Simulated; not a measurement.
This script makes vertical energies of changing the electron count of CH5BFN, SMILES NCBF with the program's Python interface.

`ip_ch5bfn.py`
```python
from dataclasses import dataclass

import dft as az


@dataclass(frozen=True)
class RunConfig:
    basis_set: str = 'def2-SVPD'
    method: str = 'mp2'


cfg = RunConfig()


def energy(molecule, charge=0, unpaired=0):
    calc = molecule.calculation().basis(gaussian=cfg.basis_set).correlation(cfg.method)
    if charge:
        calc = calc.charge(charge)
    if unpaired:
        calc = calc.spin('collinear', total=unpaired)
    report = calc.run().report
    if report['published_state_doubts']:
        print('  doubts:', report['published_state_doubts'])
    return report['free_energy_ev']


def main() -> None:
    system = (
        az.Crystal.molecule()
        .atom('N', (-0.4665, 0.8569, -0.7513))
        .atom('C', (0.1763, -0.3217, -0.3712))
        .atom('B', (-0.0056, -0.5529, 1.1814))
        .atom('F', (-1.2103, -0.7072, 1.7752))
        .atom('H', (-0.4904, 0.9502, -1.8248))
        .atom('H', (0.0339, 1.7369, -0.4139))
        .atom('H', (1.2851, -0.2463, -0.629))
        .atom('H', (-0.2246, -1.171, -0.9081))
        .atom('H', (0.9905, -0.5912, 1.9246))
    )

    parent = energy(system, 0, 0)
    cation = energy(system, 1, 1)
    print(f'E(N)   = {parent:.5f} eV')
    print(f'E(N-1) = {cation:.5f} eV  (1 unpaired)')
    print(f'vertical ionisation energy {cation - parent:.3f} eV')
    anion = energy(system, -1, 1)
    print(f'E(N+1) = {anion:.5f} eV  (1 unpaired)')
    print(f'vertical electron affinity {parent - anion:.3f} eV' + ('' if anion < parent else ' (unbound in this basis)'))
    print(f'fundamental gap IP - EA = {cation + anion - 2 * parent:.3f} eV')


if __name__ == '__main__':
    main()
```

What does it cost to change the electron count at this fixed geometry?

At this unrelaxed geometry removing an electron costs 9.57 eV and an added one is unbound in this basis (by 1.15 eV).

The run itself:

```console
$ python ip_ch5bfn.py
E(N)   = -5981.84785 eV
E(N-1) = -5972.27441 eV  (1 unpaired)
vertical ionisation energy 9.573 eV
E(N+1) = -5980.69432 eV  (1 unpaired)
vertical electron affinity -1.154 eV (unbound in this basis)
fundamental gap IP - EA = 10.727 eV
```

Caveats:
- These settings explore the input space; basis and method may be short of convergence.
- The geometry is a force-field or estimated start, not a minimum of this method, and the basis set is short of its limit. All parts are taken at fixed geometry, without zero-point energy. At an unrelaxed start these energies can be a whole eV from those at the minimum, and a small affinity can change sign.
- A negative electron affinity means that the anion is unbound here; its size hangs on the basis and tends to about zero as the basis grows, and so does its part in any gap built on it.
- Run time: 11 s on 1 thread of Arm Neoverse V2, with other jobs on the host, peak memory 0.34 GiB.
